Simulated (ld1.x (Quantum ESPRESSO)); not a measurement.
# Fluorine: generating and testing a TM potential

Task: generate the file, and judge it by its errors in other configurations, its logarithmic derivatives, its ghosts and its cutoff.

Method: ld1.x (Quantum ESPRESSO) 7.5, LDA (PW92), scalar-relativistic.

## Step 1: The design

The settings as typed:

```json
{
 "element": "fluorine (F, Z = 9)",
 "type": "norm-conserving Troullier–Martins (Kleinman–Bylander form)",
 "frozen core": "[He]",
 "valence charge": "7",
 "reference configuration": "2s2 2p5",
 "partial waves": "2s (bound): rc 0.80 bohr; 2p (bound): rc 1.50 bohr; 3d channel at -0.1 Ry: rc 1.40 bohr",
 "local potential": "all-electron potential smoothed inside 1.30 bohr (lloc = -1)",
 "core correction": "Bessel-smoothed model core, default radius (core density twice the valence density)"
}
```

The outer shells as boxes (Hund's rule for the drawing; the calculation is spin-unpolarised):

```
[He] core
2s [↑↓]
2p [↑↓][↑↓][↑ ]
```

An earlier all-electron run gives the scale for the radii.

All-electron outer shells of the reference configuration (LDA (PW92), scalar-relativistic, ld1.x):

```csv
shell,level (eV),outermost node (bohr),outermost maximum (bohr)
1s,-658.94,–,0.12
2s,-29.65,0.24,0.77
2p,-11.30,–,0.71
```

## Step 2: Generation

F.in

```
 &input
   title='F', zed=9., rel=1, dft='PW', iswitch=3,
   config='[He] 2s2 2p5 3d-2',
   nld=3, rlderiv=1.65, eminld=-4.0, emaxld=5.0, deld=0.02
 /
 &inputp
   pseudotype=2, tm=.true., lloc=-1, rcloc=1.30,
   nlcc=.true., new_core_ps=.true.,
   file_pseudopw='F.UPF', file_wfcaegen='ae.wfc', file_wfcncgen='nc.wfc', file_beta='beta', file_chi='chi'
 /
3
2S  1  0   2.00   0.00  0.80  0.80  0.0
2P  2  1   5.00   0.00  1.50  1.50  0.0
3D  3  2  -2.00  -0.10  1.40  1.40  0.0
 &test
   configts(1)='2s2 2p5'
 /
```

The run is started by

```console
$ ld1.x < F.in > F.out
```

What the program wrote to F.out (without the banner and most projector matrices):

```text
     Program LD1 v.7.5
     --------------------------- All-electron run ----------------------------

     F
     scalar relativistic calculation

     atomic number is  9.00
     dft =PW   lsd =0 sic =0 latt =0  beta=0.20 tr2=1.0E-14
     Exchange-correlation= PW
                           (   1   4   0   0   0   0   0)
     mesh =1105 r(mesh) =  99.76081 a.u. xmin = -7.00 dx = 0.01250
     1 Ry =  13.60569312 eV, c = 137.03599908

     n l     nl                  e(Ry)          e(Ha)          e(eV)
     1 0     1S 1( 2.00)       -48.4315       -24.2158      -658.9448
     2 0     2S 1( 2.00)        -2.1792        -1.0896       -29.6490
     2 1     2P 1( 5.00)        -0.8302        -0.4151       -11.2953

     final scf error:  5.0E-15 reached in  40 iterations

     Etot =    -198.377594 Ry,     -99.188797 Ha,   -2699.064669 eV

     Ekin =     197.872565 Ry,      98.936283 Ha,    2692.193401 eV
     Encl =    -476.135291 Ry,    -238.067645 Ha,   -6478.150648 eV
     Eh   =      99.142751 Ry,      49.571376 Ha,    1348.905851 eV
     Exc  =     -19.257620 Ry,      -9.628810 Ha,    -262.013274 eV

     normalization and overlap integrals

     s(1S/1S) =  1.000000  <r> =   0.1772  <r2> =    0.0424  r(max) =   0.1154
     s(2S/2S) =  1.000000  <r> =   1.0100  <r2> =    1.2456  r(max) =   0.7713
     s(2P/2P) =  1.000000  <r> =   1.1044  <r2> =    1.6353  r(max) =   0.7066

     ------------------------ End of All-electron run ------------------------

     --------------------- Generating NC pseudopotential ---------------------

      Generating local potential from pseudized AE potential:
      Matching radius rcloc =   1.3000

      Local pseudo, rcloc= 1.288 Estimated cut-off energy=    14.90 Ry

      Computing core charge for nlcc:

       r > 0.28 : true rho core
      Core charge pseudized with two Bessel functions
      Integrated core pseudo-charge :   1.45

      Wfc   2S  rcut= 0.801  Using Troullier-Martins method

      Wfc   2P  rcut= 1.496  Using Troullier-Martins method

      Wfc   3D  rcut= 1.388  Using Troullier-Martins method

     ------------------- End of pseudopotential generation -------------------

     [... the all-electron block is printed once more ...]


     Computing logarithmic derivative in   1.64303
     Computing logarithmic derivative in   1.64303
     Computing the partial wave expansion
     R is outside the sphere for l=    0 j= 0.00
     R is outside the sphere for l=    1 j= 0.00
     R is outside the sphere for l=    2 j= 0.00

     ---------------------- Testing the pseudopotential ----------------------

     F
     scalar relativistic calculation

     atomic number is  9.00   valence charge is  7.00
     dft =PW   lsd =0 sic =0 latt =0  beta=0.20 tr2=1.0E-14
     mesh =1105 r(mesh) =  99.76081 xmin = -7.00 dx = 0.01250

     n l     nl             e AE (Ry)        e PS (Ry)    De AE-PS (Ry)
     1 0     2S   1( 2.00)       -2.17916       -2.17922        0.00006
     2 1     2P   1( 5.00)       -0.83019       -0.83019        0.00000

     eps = 1.7E-15  iter =  4

     Etot =    -198.377594 Ry,     -99.188797 Ha,   -2699.064669 eV
     Etotps =   -52.653504 Ry,     -26.326752 Ha,    -716.387412 eV

     Ekin =      31.816743 Ry,      15.908371 Ha,     432.888840 eV
     Encl =     -99.888877 Ry,     -49.944439 Ha,   -1359.057408 eV
     Ehrt =      41.538802 Ry,      20.769401 Ha,     565.164194 eV
     Ecxc =     -14.247053 Ry,      -7.123526 Ha,    -193.841025 eV
     (Ecc =      -5.157510 Ry,      -2.578755 Ha,     -70.171493 eV)
     Epseu=     -11.873119 Ry,      -5.936559 Ha,    -161.542013 eV

     ---------------------- End of pseudopotential test ----------------------
```

Run time: 2 s. Hardware: 1 thread of Intel Xeon Platinum 8488C, shared host. This counts the later configuration tests of the new file too.

Partial waves on a coarse radial grid (AE all-electron, PS pseudo):

| r (bohr) | 2s AE | 2s PS | 2p AE | 2p PS |
| --- | --- | --- | --- | --- |
| 0.075 | -0.4435 | 0.0936 | 0.0869 | 0.0296 |
| 0.150 | -0.3526 | 0.1925 | 0.2561 | 0.1144 |
| 0.225 | -0.0791 | 0.3022 | 0.4329 | 0.2434 |
| 0.300 | 0.2227 | 0.4264 | 0.5869 | 0.3998 |
| 0.375 | 0.4890 | 0.5648 | 0.7084 | 0.5635 |
| 0.450 | 0.6984 | 0.7085 | 0.7969 | 0.7150 |
| 0.525 | 0.8487 | 0.8403 | 0.8557 | 0.8383 |
| 0.600 | 0.9464 | 0.9406 | 0.8895 | 0.9237 |
| 0.675 | 1.0003 | 0.9992 | 0.9033 | 0.9691 |
| 0.750 | 1.0201 | 1.0201 | 0.9017 | 0.9788 |
| 0.825 | 1.0140 | 1.0140 | 0.8885 | 0.9610 |
| 0.900 | 0.9893 | 0.9893 | 0.8669 | 0.9252 |
| 0.975 | 0.9515 | 0.9515 | 0.8394 | 0.8802 |
| 1.050 | 0.9051 | 0.9051 | 0.8080 | 0.8327 |
| 1.125 | 0.8536 | 0.8536 | 0.7740 | 0.7867 |
| 1.200 | 0.7994 | 0.7994 | 0.7387 | 0.7438 |
| 1.275 | 0.7444 | 0.7444 | 0.7029 | 0.7043 |
| 1.350 | 0.6900 | 0.6900 | 0.6671 | 0.6673 |
| 1.425 | 0.6371 | 0.6371 | 0.6318 | 0.6319 |
| 1.500 | 0.5863 | 0.5863 | 0.5975 | 0.5975 |
| 1.575 | 0.5381 | 0.5381 | 0.5641 | 0.5641 |
| 1.650 | 0.4927 | 0.4927 | 0.5320 | 0.5320 |
| 1.725 | 0.4502 | 0.4502 | 0.5012 | 0.5012 |
| 1.800 | 0.4107 | 0.4107 | 0.4718 | 0.4718 |
| 1.875 | 0.3740 | 0.3740 | 0.4437 | 0.4437 |
| 1.950 | 0.3401 | 0.3401 | 0.4171 | 0.4171 |

## Step 3: Configuration tests

F.test.in

```
 &input
   title='F', zed=9., rel=1, dft='PW', iswitch=2,
   config='[He] 2s2 2p5 3d-2'
 /
 &test
   file_pseudo='F.UPF', nconf=10,
   configts(1)='2s2 2p5',
   configts(2)='2s2 2p4',
   configts(3)='2s2 2p3',
   configts(4)='2s2 2p2',
   configts(5)='2s2 2p1',
   configts(6)='2s2 2p4.5',
   configts(7)='2s2 2p5.3',
   configts(8)='2s1 2p6',
   configts(9)='2s2 2p5', lsdts(9)=1,
   configts(10)='2s2 2p4', lsdts(10)=1
 /
```

The run is started by

```console
$ ld1.x < F.test.in > F.test.out
```

F.test.out, the pseudopotential blocks:

```text
     ---------------------- Testing the pseudopotential ----------------------

     F
     scalar relativistic calculation

     atomic number is  9.00   valence charge is  7.00
     dft =PW   lsd =0 sic =0 latt =0  beta=0.20 tr2=1.0E-14
     mesh =1105 r(mesh) =  99.76081 xmin = -7.00 dx = 0.01250

     n l     nl             e AE (Ry)        e PS (Ry)    De AE-PS (Ry)
     1 0     2S   1( 2.00)       -2.17916       -2.17922        0.00006
     2 1     2P   1( 5.00)       -0.83019       -0.83019        0.00000

     eps = 5.6E-15  iter =  4

     Etot =    -198.377594 Ry,     -99.188797 Ha,   -2699.064669 eV
     Etotps =   -52.653504 Ry,     -26.326752 Ha,    -716.387416 eV

     Ekin =      31.816743 Ry,      15.908372 Ha,     432.888842 eV
     Encl =     -99.888878 Ry,     -49.944439 Ha,   -1359.057415 eV
     Ehrt =      41.538802 Ry,      20.769401 Ha,     565.164198 eV
     Ecxc =     -14.247053 Ry,      -7.123526 Ha,    -193.841026 eV
     (Ecc =      -5.157510 Ry,      -2.578755 Ha,     -70.171493 eV)
     Epseu=     -11.873119 Ry,      -5.936560 Ha,    -161.542015 eV

     ---------------------- End of pseudopotential test ----------------------

     ---------------------- Testing the pseudopotential ----------------------

     F
     [...]
     n l     nl             e AE (Ry)        e PS (Ry)    De AE-PS (Ry)
     1 0     2S   1( 2.00)       -3.46006       -3.46544        0.00538  !
     2 1     2P   1( 4.00)       -2.09172       -2.08793       -0.00380

     eps = 4.0E-16  iter =  7

     Etot =    -196.940115 Ry,     -98.470057 Ha,   -2679.506764 eV
     Etotps =   -51.217006 Ry,     -25.608503 Ha,    -696.842861 eV
     dEtot_ae =       1.437480 Ry
     dEtot_ps =       1.436498 Ry,   Delta E=       0.000981 Ry

     [...]
     ---------------------- End of pseudopotential test ----------------------

     ---------------------- Testing the pseudopotential ----------------------

     F
     [...]
     n l     nl             e AE (Ry)        e PS (Ry)    De AE-PS (Ry)
     1 0     2S   1( 2.00)       -4.96952       -4.97411        0.00459
     2 1     2P   1( 3.00)       -3.61028       -3.58548       -0.02480  !

     eps = 4.1E-16  iter =  7

     Etot =    -194.109079 Ry,     -97.054540 Ha,   -2640.988564 eV
     Etotps =   -48.398050 Ry,     -24.199025 Ha,    -658.489012 eV
     dEtot_ae =       4.268515 Ry
     dEtot_ps =       4.255454 Ry,   Delta E=       0.013061 Ry

     [...]
     ---------------------- End of pseudopotential test ----------------------

     ---------------------- Testing the pseudopotential ----------------------

     F
     [...]
     n l     nl             e AE (Ry)        e PS (Ry)    De AE-PS (Ry)
     1 0     2S   1( 2.00)       -6.67111       -6.65735       -0.01376  !
     2 1     2P   1( 2.00)       -5.35437       -5.27501       -0.07936  !

     eps = 7.7E-17  iter =  7

     Etot =    -189.644761 Ry,     -94.822381 Ha,   -2580.248426 eV
     Etotps =   -43.982124 Ry,     -21.991062 Ha,    -598.407276 eV
     dEtot_ae =       8.732833 Ry
     dEtot_ps =       8.671380 Ry,   Delta E=       0.061452 Ry

     [...]
     ---------------------- End of pseudopotential test ----------------------

     ---------------------- Testing the pseudopotential ----------------------

     F
     [...]
     n l     nl             e AE (Ry)        e PS (Ry)    De AE-PS (Ry)
     1 0     2S   1( 2.00)       -8.54051       -8.47813       -0.06238  !
     2 1     2P   1( 1.00)       -7.30165       -7.11726       -0.18439  !

     eps = 4.3E-16  iter = 10

     Etot =    -183.332949 Ry,     -91.666474 Ha,   -2494.371840 eV
     Etotps =   -37.797102 Ry,     -18.898551 Ha,    -514.255768 eV
     dEtot_ae =      15.044645 Ry
     dEtot_ps =      14.856402 Ry,   Delta E=       0.188243 Ry

     [...]
     ---------------------- End of pseudopotential test ----------------------

     ---------------------- Testing the pseudopotential ----------------------

     F
     [...]
     n l     nl             e AE (Ry)        e PS (Ry)    De AE-PS (Ry)
     1 0     2S   1( 2.00)       -2.78764       -2.79051        0.00286
     2 1     2P   1( 4.50)       -1.42591       -1.42525       -0.00066

     eps = 3.7E-16  iter =  9

     Etot =    -197.816709 Ry,     -98.908354 Ha,   -2691.433431 eV
     Etotps =   -52.092673 Ry,     -26.046337 Ha,    -708.756928 eV
     dEtot_ae =       0.560886 Ry
     dEtot_ps =       0.560831 Ry,   Delta E=       0.000055 Ry

     [...]
     ---------------------- End of pseudopotential test ----------------------

     ---------------------- Testing the pseudopotential ----------------------

     F
     [...]
     n l     nl             e AE (Ry)        e PS (Ry)    De AE-PS (Ry)
     1 0     2S   1( 2.00)       -1.84976       -1.84842       -0.00135
     2 1     2P   1( 5.30)       -0.51071       -0.51056       -0.00015

     eps = 6.9E-18  iter = 10

     Etot =    -198.577940 Ry,     -99.288970 Ha,   -2701.790515 eV
     Etotps =   -52.853851 Ry,     -26.426926 Ha,    -719.113283 eV
     dEtot_ae =      -0.200346 Ry
     dEtot_ps =      -0.200348 Ry,   Delta E=       0.000001 Ry

     [...]
     ---------------------- End of pseudopotential test ----------------------

     ---------------------- Testing the pseudopotential ----------------------

     F
     [...]
     n l     nl             e AE (Ry)        e PS (Ry)    De AE-PS (Ry)
     1 0     2S   1( 1.00)       -2.21471       -2.21560        0.00089
     2 1     2P   1( 6.00)       -0.86015       -0.86462        0.00447

     eps = 3.3E-15  iter =  9

     Etot =    -197.025824 Ry,     -98.512912 Ha,   -2680.672904 eV
     Etotps =   -51.303475 Ry,     -25.651738 Ha,    -698.019343 eV
     dEtot_ae =       1.351770 Ry
     dEtot_ps =       1.350029 Ry,   Delta E=       0.001741 Ry

     [...]
     ---------------------- End of pseudopotential test ----------------------

     ---------------------- Testing the pseudopotential ----------------------

     F
     [...]
     n l     nl             e AE (Ry)        e PS (Ry)    De AE-PS (Ry)
     1 0     2S   1( 1.00)       -2.23352       -2.23572        0.00220
     2 1     2P   1( 3.00)       -0.88314       -0.88346        0.00031
     1 0     2S   2( 1.00)       -2.11374       -2.11152       -0.00222
     2 1     2P   2( 2.00)       -0.76702       -0.76689       -0.00013

     eps = 5.4E-15  iter = 18

     Etot =    -198.406610 Ry,     -99.203305 Ha,   -2699.459451 eV
     Etotps =   -52.682624 Ry,     -26.341312 Ha,    -716.783619 eV
     dEtot_ae =      -0.029016 Ry
     dEtot_ps =      -0.029120 Ry,   Delta E=       0.000104 Ry

     [...]
     ---------------------- End of pseudopotential test ----------------------

     ---------------------- Testing the pseudopotential ----------------------

     F
     [...]
     n l     nl             e AE (Ry)        e PS (Ry)    De AE-PS (Ry)
     1 0     2S   1( 1.00)       -3.57113       -3.58193        0.01080  !
     2 1     2P   1( 3.00)       -2.20563       -2.20281       -0.00282
     1 0     2S   2( 1.00)       -3.29539       -3.29527       -0.00012
     2 1     2P   2( 1.00)       -1.92429       -1.92139       -0.00290

     eps = 7.6E-15  iter =  9

     Etot =    -197.080076 Ry,     -98.540038 Ha,   -2681.411028 eV
     Etotps =   -51.356855 Ry,     -25.678428 Ha,    -698.745609 eV
     dEtot_ae =       1.297519 Ry
     dEtot_ps =       1.296649 Ry,   Delta E=       0.000870 Ry

     [...]
     ---------------------- End of pseudopotential test ----------------------
```

The tests as a table, with energies relative to 2s2 2p5. Spin-polarised rows fill open shells by Hund's rule and count from the unpolarised reference.

```csv
valence configuration,charge,ΔE all-electron (eV),error AE − PS (meV)
2s2 2p4,+1,19.558,+13
2s2 2p3,+2,58.076,+178
2s2 2p2,+3,118.816,+836
2s2 2p1,+4,204.693,+2561
2s2 2p4.5,+0.5,7.631,+0.7
2s2 2p5.3,-0.3,-2.726,0.0
2s1 2p6,0,18.392,+24
2s2 2p5 (spin-polarised),0,-0.395,+1.4
2s2 2p4 (spin-polarised),+1,17.654,+12
```

## Step 4: Logarithmic derivatives

Taken from the files of the generation run. The phase is arctan(r·u′/u) with u = r·R, unwrapped, with energies in Ry. A pole is an energy at which the radial function vanishes at the test radius. The pseudo phase is shifted by a multiple of π to meet the all-electron one at the reference energy. Levels narrower than the energy grid can be missing from the poles. The last column is the largest difference on the grid between −1 and +1 Ry.

| channel | radius (bohr) | reference (Ry) | poles AE | poles PS | window around the reference with phases within 0.05 rad (Ry) | largest difference near zero (rad) |
| --- | --- | --- | --- | --- | --- | --- |
| s | 1.64 | -2.18 | -1.28 | -1.28 | below 3.0 | 0.008 |
| p | 1.64 | -0.83 | 0.08 | 0.10 | below 3.0 | 0.007 |
| d | 1.64 | -0.10 | none | none | the whole range | 0.000 |

Phases (rad) along the scan:

| E (Ry) | s AE | s PS | p AE | p PS |
| --- | --- | --- | --- | --- |
| -4.00 | 1.101 | 1.103 | 1.236 | 1.237 |
| -3.52 | 0.972 | 0.975 | 1.204 | 1.205 |
| -3.04 | 0.654 | 0.658 | 1.159 | 1.161 |
| -2.56 | -0.329 | -0.328 | 1.089 | 1.092 |
| -2.08 | -1.203 | -1.203 | 0.965 | 0.968 |
| -1.60 | -1.482 | -1.481 | 0.672 | 0.676 |
| -1.12 | -1.605 | -1.603 | -0.231 | -0.229 |
| -0.64 | -1.679 | -1.677 | -1.175 | -1.175 |
| -0.16 | -1.734 | -1.730 | -1.490 | -1.487 |
| 0.32 | -1.781 | -1.775 | -1.629 | -1.624 |
| 0.80 | -1.826 | -1.818 | -1.715 | -1.708 |
| 1.28 | -1.873 | -1.862 | -1.782 | -1.772 |
| 1.76 | -1.926 | -1.910 | -1.845 | -1.829 |
| 2.24 | -1.991 | -1.967 | -1.912 | -1.888 |
| 2.72 | -2.075 | -2.039 | -1.992 | -1.955 |
| 3.20 | -2.191 | -2.133 | -2.096 | -2.037 |
| 3.68 | -2.361 | -2.264 | -2.246 | -2.147 |
| 4.16 | -2.621 | -2.457 | -2.480 | -2.304 |
| 4.64 | -3.003 | -2.743 | -2.849 | -2.541 |

## Step 5: Cutoff and ghost test in a Bessel basis

A separate test, outside the generator: the pseudo-atom's Hamiltonian at the reference potential is diagonalised in spherical Bessel functions j_l(qr) that vanish at 20 bohr, with q² up to the cutoff.

All-electron valence levels (Ry): 2s -2.1792, 2p -0.8302. The lowest levels of each channel (Ry) by cutoff; the last column sums, over occupied levels, occupation times the distance from the level at 400 Ry. A positive value at high cutoff is not a bound level.

| cutoff (Ry) | s #1 | p #1 | d #1 | f #1 | Σ f·Δε (mRy) |
| --- | --- | --- | --- | --- | --- |
| 8 | -1.5496 | -0.0140 | 0.0809 | 0.1213 | 5340.0 |
| 15 | -1.6239 | -0.1676 | 0.0809 | 0.1213 | 4423.3 |
| 25 | -1.8418 | -0.4552 | 0.0809 | 0.1213 | 2549.4 |
| 40 | -2.0548 | -0.7399 | 0.0809 | 0.1213 | 700.0 |
| 55 | -2.1348 | -0.8203 | 0.0809 | 0.1213 | 138.2 |
| 70 | -2.1638 | -0.8295 | 0.0809 | 0.1213 | 34.1 |
| 100 | -2.1745 | -0.8299 | 0.0809 | 0.1213 | 10.6 |
| 110 | -2.1747 | -0.8300 | 0.0809 | 0.1213 | 9.8 |
| 140 | -2.1754 | -0.8301 | 0.0809 | 0.1213 | 7.8 |
| 200 | -2.1785 | -0.8302 | 0.0809 | 0.1213 | 1.4 |
| 230 | -2.1789 | -0.8302 | 0.0809 | 0.1213 | 0.4 |
| 300 | -2.1791 | -0.8302 | 0.0809 | 0.1213 | 0.2 |
| 400 | -2.1792 | -0.8302 | 0.0809 | 0.1213 | 0.0 |

The sum stays within 10 mRy from 110 Ry and within 1 mRy from 230 Ry. The sum leaves out empty levels, which can need more. Ghost test: no level below the all-electron spectrum of its channel (s, p, d, f tested).

## Step 6: What came out

| quantity | value |
| --- | --- |
| cutoffs for 10 and 1 mRy, occupied levels | 110 Ry and 230 Ry |
| bound ghosts | none found |
| largest test error (AE − PS), unpolarised tests | +2561 meV, for 2s2 2p1 |
| largest phase difference near zero energy, channels read | 0.008 rad |

What this shows: By total energies transferability is poor: the largest error is 2561 meV on 204.7 eV, for 2s2 2p1. That test lies far up in energy; among those under 40 eV, nearer to bonding, the largest error is 24 meV. The potential is hard: the looser tolerance needs 110 Ry. The slowest occupied level is 2s: taken alone it needs 200 Ry to come within 1 mRy, against 70 Ry for 2p. It is free of bound ghosts as far as tested. Near zero energy the phases of the channels with partial waves agree within 0.008 rad. These are tests on the free atom; a crystal test is still owed.
